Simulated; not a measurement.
# YN: one cell under several functionals

How much do pressure and electronic structure of YN hang on the functional? The cell is held and solved under LDA, PBEsol, r²SCAN. Some runs scale the volume too.

Computed with an electronic-structure code (DFT, scalar-relativistic, functionals as named in each step, unless a step's input says otherwise).

1 further run of the same task is left out (set aside as unsound or not needed).

## 1. Starting point

Symmetry: Fm-3m, No. 225, cubic system. The conventional cell has a = 4.905 Å, b = 4.905 Å, c = 4.905 Å, α = 90.00°, β = 90.00°, γ = 90.00°. Around Y (site symmetry m-3m) lie 6 N at 2.45 Å. N (site symmetry m-3m) has 6 Y at 2.45 Å as nearest neighbours.

Structure file:

```xyz
2
Lattice="0.0000 2.4527 2.4527 2.4527 0.0000 2.4527 2.4527 2.4527 0.0000" Properties=species:S:1:pos:R:3 pbc="T T T"
Y     0.0000    0.0000    0.0000
N     2.4527    2.4527    2.4527
```

Atoms are numbered in the order of the input: Y1, N2.

## 2. LDA, LAPW

File input.yaml:

```yaml
crystal:
  lattice:
    - [0.0, 2.4526786639, 2.4526786639]
    - [2.4526786639, 0.0, 2.4526786639]
    - [2.4526786639, 2.4526786639, 0.0]
  atoms:
    - { symbol: "Y", position: [0.0, 0.0, 0.0] }
    - { symbol: "N", position: [0.5, 0.5, 0.5] }
kpoints:
  mp_grid: { grid: [15, 15, 15] }
  band_path:
    path:
      - [0.0, 0.0, 0.0]
      - [0.5, 0.0, 0.5]
      - [0.625, 0.25, 0.625]
      - [0.375, 0.375, 0.75]
      - [0.0, 0.0, 0.0]
      - [0.5, 0.5, 0.5]
      - [0.5, 0.25, 0.75]
      - [0.5, 0.0, 0.5]
    npoints: 5
scf:
  occupations: { method: fermi_dirac, width: 0.03 }
hamiltonian:
  xc: lda
  pseudopotentials: { kind: all_electron, lapw: { basis_error: 0.00025 } }
output:
  forces: true
  stress: true
  eigenvalues: true
```

The log of the run, cut to the lines that bear on the results:

```text
LAPW: plane waves up to 8.590 Å⁻¹, error target 2.5e-4 eV per atom; small_component_spin mean_spin; N in spheres of 1.143 Å, 7 of its electrons in bands, Dirac shells []; Y in spheres of 1.309 Å, 29 of its electrons in bands, Dirac shells []
[...]
Pseudopotentials: kind: all_electron
Pseudopotential: Y, LAPW, valence charge 29, Koelling and Harmon's equation, gaussian nucleus
Pseudopotential: N, LAPW, valence charge 7, Koelling and Harmon's equation, gaussian nucleus
Functional definition: SPW92
[...]
Crystal: 2 atoms, lattice volume = 29.509 Å³
Basis set: ecut = 281.11826972169285 eV, 331 PW (Γ), exchange–correlation at level 2
Bands: 22, of which v1, the nominal top of the filled ones, is band 18 counted from 1 (17 counted from 0)
Symmetry: 48 space group operations
Space group: Fm-3m (ITA 225), of the structure as read, at distance tolerance 3.1e-5 Å
k-points: 120 of 3375
[...]
SCF iter   1: F=—  HF=-93502.544322 eV  |F-HF|=—  |Δ(HF+E_count)|=         —  Δρ=1.07e-1  dr2=5.04e0  ethr=1.40e-2  ⟨swp⟩=2.0  Hψ=17659  notcnv=0
[...]
the basis was enlarged: its passes take 226.4 KiB over the memory plan, 1 of 1 planned eigensolver slots
[...]
SCF iter   9: F=-93500.155289 eV  HF=-93500.155289 eV  |F-HF|=4.37e-10  |Δ(HF+E_count)|=   6.22e-8  Δρ=7.40e-7  dr2=2.05e-10  ethr=5.20e-10  ⟨swp⟩=2.1  Hψ=8028  notcnv=0
[...]
NSCF: frozen V_eff on 36 k-points
SCF converged after 9 iterations
Free energy (F): -93500.155289 eV
[...]
E sigma→0 (E₀):  -93500.155262 eV
Entropy (-TS):   -0.000054 eV (-0.027 meV/atom)
Fermi energy:    13.224097 eV
[...]
--- Forces (eV/Å), atoms counted from 1 ---
  atom   1  Y     -0.00000000     0.00000000    -0.00000000
  atom   2  N      0.00000000    -0.00000000     0.00000000
[...]
--- Stress (GPa, compression-positive) ---
       -8.581082       0.000000       0.000000
        0.000000      -8.581082      -0.000000
        0.000000      -0.000000      -8.581082
  P = ⅓ Tr σ = -8.5811 GPa (-85.811 kbar)
--- Band table (eV; the first three rows and the last of 120) ---
  k-point 0: bands = ["-358.2708", "-346.8672", "-265.2652", "-265.2652", "-265.2652", "-130.5208", "-130.5208", "-130.5208", "-130.5116", "-130.5116", "-27.5065", "-7.2059", "-7.2059", "-7.2059", "0.5052", "13.1627", "13.1627", "13.1627", "16.2103", "16.2103", "16.2103", "17.2178"]
[...]
```

It took 36 s on 1 thread, shared host.

Read from it: pressure -8.58 GPa; gap 0.12 eV, indirect from Γ to X.

## 3. LDA, PAW

Changes to input.yaml since step 2:

```diff
@@ -25,3 +25,3 @@
   xc: lda
-  pseudopotentials: { kind: all_electron, lapw: { basis_error: 0.00025 } }
+  pseudopotentials: { kind: paw }
 output:
@@ -30 +30,2 @@
   eigenvalues: true
+  efg: { contact_densities: true }
```

The log of the run, cut to the lines that bear on the results:

```text
Y: output.efg is read without spin–orbit coupling, which moves field gradients at and beside such atoms by some per cent and up to a factor of two; PAW files take it under magnetization.noncollinear and magnetization.spin_orbit
[...]
Pseudopotentials: kind: paw
Pseudopotential: Y, paw, valence charge 11, recommended cutoff 420 eV (normal)
Pseudopotential: N, paw, valence charge 5, recommended cutoff 420 eV (normal)
[... 1 set-up line as earlier in the session ...]
[...]
Crystal: 2 atoms, lattice volume = 29.509 Å³
Basis set: ecut = 420 eV, 561 PW (Γ)
Bands: 12, of which v1, the nominal top of the filled ones, is band 8 counted from 1 (7 counted from 0)
[... 2 set-up lines as earlier in the session ...]
k-points: 120 of 3375
[...]
Fermi energy:    11.557852 eV
[...]
--- Forces (eV/Å), atoms counted from 1 ---
  atom   1  Y     -0.00000000     0.00000000    -0.00000000
  atom   2  N      0.00000000    -0.00000000    -0.00000000
[...]
--- Stress (GPa, compression-positive) ---
       -8.624184       0.000000       0.000000
       -0.000000      -8.624184       0.000000
        0.000000       0.000000      -8.624184
  P = ⅓ Tr σ = -8.6242 GPa (-86.242 kbar)
--- PAW observables at the nuclei: V_zz in 10²¹ V/m², potentials from the cell's mean, atoms counted from 1 ---
  atom   1  Y  V_zz =    -0.000000   η = 0.0000   by run symmetry: forbidden
            electrostatic potential = -5719.531782 V   contact ρ = 441925.544679 e/Å³
  atom   2  N  V_zz =    -0.000000   η = 0.0000   by run symmetry: forbidden
            electrostatic potential = -520.222761 V   contact ρ = 1391.990938 e/Å³
--- Band table (eV; the first three rows and the last of 120) ---
  k-point 0: bands = ["-29.1752", "-8.8766", "-8.8766", "-8.8766", "-1.1645", "11.4955", "11.4955", "11.4955", "14.5443", "14.5443", "14.5443", "15.5477"]
[...]
```

Wall time 4.9 s (1 thread, shared host).

Read from it: pressure -8.62 GPa; gap 0.12 eV, indirect from Γ to X.

## 4. LDA, LAPW, volume × 0.96

File input.yaml:

```yaml
crystal:
  lattice:
    - [0.0, 2.4195302942, 2.4195302942]
    - [2.4195302942, 0.0, 2.4195302942]
    - [2.4195302942, 2.4195302942, 0.0]
  atoms:
    - { symbol: "Y", position: [0.0, 0.0, 0.0] }
    - { symbol: "N", position: [0.5, 0.5, 0.5] }
kpoints:
  mp_grid: { grid: [15, 15, 15] }
scf:
  occupations: { method: fermi_dirac, width: 0.03 }
hamiltonian:
  xc: lda
  pseudopotentials: { kind: all_electron, lapw: { basis_error: 0.00025 } }
output:
  forces: true
  stress: true
  eigenvalues: true
```

The log of the run, cut to the lines that bear on the results:

```text
LAPW: plane waves up to 8.707 Å⁻¹, error target 2.5e-4 eV per atom; small_component_spin mean_spin; N in spheres of 1.128 Å, 7 of its electrons in bands, Dirac shells []; Y in spheres of 1.292 Å, 29 of its electrons in bands, Dirac shells []
[...]
[... 4 set-up lines as earlier in the session ...]
[...]
Crystal: 2 atoms, lattice volume = 28.328 Å³
Basis set: ecut = 288.8187639006712 eV, 331 PW (Γ), exchange–correlation at level 2
Bands: 22, of which v1, the nominal top of the filled ones, is band 18 counted from 1 (17 counted from 0)
[... 1 set-up line as earlier in the session ...]
Space group: Fm-3m (ITA 225), of the structure as read, at distance tolerance 3.0e-5 Å
k-points: 120 of 3375
[...]
the basis was enlarged: its passes take 226.4 KiB over the memory plan, 1 of 1 planned eigensolver slots
[...]
SCF iter   9: F=-93500.195467 eV  HF=-93500.195467 eV  |F-HF|=4.51e-10  |Δ(HF+E_count)|=   3.94e-8  Δρ=6.81e-7  dr2=1.65e-10  ethr=3.38e-10  ⟨swp⟩=2.4  Hψ=7968  notcnv=0
[...]
SCF converged after 9 iterations
Free energy (F): -93500.195467 eV
[...]
E sigma→0 (E₀):  -93500.195414 eV
Entropy (-TS):   -0.000106 eV (-0.053 meV/atom)
Fermi energy:    13.826974 eV
[...]
--- Forces (eV/Å), atoms counted from 1 ---
  atom   1  Y     -0.00000000     0.00000000    -0.00000000
  atom   2  N      0.00000000    -0.00000000     0.00000000
[...]
--- Stress (GPa, compression-positive) ---
       -2.090435       0.000000      -0.000000
        0.000000      -2.090435       0.000000
       -0.000000       0.000000      -2.090435
  P = ⅓ Tr σ = -2.0904 GPa (-20.904 kbar)
--- Band table (eV; the first three rows and the last of 120) ---
[... band rows left out ...]
[...]
```

Run time: 28 s. Hardware: 1 thread, shared host.

Read from it: pressure -2.09 GPa.

## 5. LDA, PAW, volume × 0.96

Changes to input.yaml since step 4:

```diff
@@ -14,3 +14,3 @@
   xc: lda
-  pseudopotentials: { kind: all_electron, lapw: { basis_error: 0.00025 } }
+  pseudopotentials: { kind: paw }
 output:
@@ -19 +19,2 @@
   eigenvalues: true
+  efg: { contact_densities: true }
```

The log of the run, cut to the lines that bear on the results:

```text
Y: output.efg is read without spin–orbit coupling, which moves field gradients at and beside such atoms by some per cent and up to a factor of two; PAW files take it under magnetization.noncollinear and magnetization.spin_orbit
[...]
[... 4 set-up lines as earlier in the session ...]
[...]
Crystal: 2 atoms, lattice volume = 28.328 Å³
Basis set: ecut = 420 eV, 537 PW (Γ)
Bands: 12, of which v1, the nominal top of the filled ones, is band 8 counted from 1 (7 counted from 0)
[... 2 set-up lines as earlier in the session ...]
k-points: 120 of 3375
[...]
Fermi energy:    12.091403 eV
[...]
--- Forces (eV/Å), atoms counted from 1 ---
  atom   1  Y     -0.00000000     0.00000000     0.00000000
  atom   2  N      0.00000000    -0.00000000    -0.00000000
[...]
--- Stress (GPa, compression-positive) ---
       -2.132600      -0.000000       0.000000
       -0.000000      -2.132600      -0.000000
        0.000000      -0.000000      -2.132600
  P = ⅓ Tr σ = -2.1326 GPa (-21.326 kbar)
--- PAW observables at the nuclei: V_zz in 10²¹ V/m², potentials from the cell's mean, atoms counted from 1 ---
  atom   1  Y  V_zz =    -0.000000   η = 0.0000   by run symmetry: forbidden
            electrostatic potential = -5720.482682 V   contact ρ = 441925.955324 e/Å³
  atom   2  N  V_zz =    +0.000000   η = 0.0000   by run symmetry: forbidden
            electrostatic potential = -520.984503 V   contact ρ = 1391.918832 e/Å³
--- Band table (eV; the first three rows and the last of 120) ---
  k-point 0: bands = ["-28.4288", "-8.0947", "-8.0947", "-8.0947", "-0.6937", "12.0670", "12.0670", "12.0670", "15.1782", "15.1782", "15.1782", "16.5002"]
[...]
```

Run time: 4 s. Hardware: 1 thread, shared host.

In short: pressure -2.13 GPa.

## 6. PBEsol, LAPW

File input.yaml:

```yaml
crystal:
  lattice:
    - [0.0, 2.4526786639, 2.4526786639]
    - [2.4526786639, 0.0, 2.4526786639]
    - [2.4526786639, 2.4526786639, 0.0]
  atoms:
    - { symbol: "Y", position: [0.0, 0.0, 0.0] }
    - { symbol: "N", position: [0.5, 0.5, 0.5] }
kpoints:
  mp_grid: { grid: [15, 15, 15] }
  band_path:
    path:
      - [0.0, 0.0, 0.0]
      - [0.5, 0.0, 0.5]
      - [0.625, 0.25, 0.625]
      - [0.375, 0.375, 0.75]
      - [0.0, 0.0, 0.0]
      - [0.5, 0.5, 0.5]
      - [0.5, 0.25, 0.75]
      - [0.5, 0.0, 0.5]
    npoints: 5
scf:
  occupations: { method: fermi_dirac, width: 0.03 }
hamiltonian:
  xc: pbesol
  pseudopotentials: { kind: all_electron, lapw: { basis_error: 0.00025 } }
output:
  forces: true
  stress: true
  eigenvalues: true
```

The log of the run, cut to the lines that bear on the results:

```text
LAPW: plane waves up to 8.604 Å⁻¹, error target 2.5e-4 eV per atom; small_component_spin mean_spin; N in spheres of 1.141 Å, 7 of its electrons in bands, Dirac shells []; Y in spheres of 1.311 Å, 29 of its electrons in bands, Dirac shells []
[...]
[... 3 set-up lines as earlier in the session ...]
Functional definition: PBEsol
[...]
Crystal: 2 atoms, lattice volume = 29.509 Å³
Basis set: ecut = 282.060204480546 eV, 331 PW (Γ), exchange–correlation at level 2
Bands: 22, of which v1, the nominal top of the filled ones, is band 18 counted from 1 (17 counted from 0)
[... 2 set-up lines as earlier in the session ...]
k-points: 120 of 3375
[...]
the basis was enlarged: its passes take 260.8 KiB over the memory plan, 1 of 1 planned eigensolver slots
[...]
SCF iter   9: F=-93554.032486 eV  HF=-93554.032486 eV  |F-HF|=4.51e-10  |Δ(HF+E_count)|=   5.24e-8  Δρ=6.12e-7  dr2=1.32e-10  ethr=4.75e-10  ⟨swp⟩=2.1  Hψ=8046  notcnv=0
[...]
NSCF: frozen V_eff on 36 k-points
SCF converged after 9 iterations
Free energy (F): -93554.032486 eV
[...]
E sigma→0 (E₀):  -93554.032462 eV
Entropy (-TS):   -0.000047 eV (-0.024 meV/atom)
Fermi energy:    13.412689 eV
[...]
--- Forces (eV/Å), atoms counted from 1 ---
  atom   1  Y     -0.00000000    -0.00000000     0.00000000
  atom   2  N      0.00000000    -0.00000000    -0.00000000
[...]
--- Stress (GPa, compression-positive) ---
       -4.829203       0.000000       0.000000
        0.000000      -4.829203       0.000000
        0.000000       0.000000      -4.829203
  P = ⅓ Tr σ = -4.8292 GPa (-48.292 kbar)
--- Band table (eV; the first three rows and the last of 120) ---
[... band rows left out ...]
[...]
```

Wall time 30 s (1 thread, shared host).

Read from it: pressure -4.83 GPa; gap 0.13 eV, indirect from Γ to X.

(Continued in part 2 of 2.)
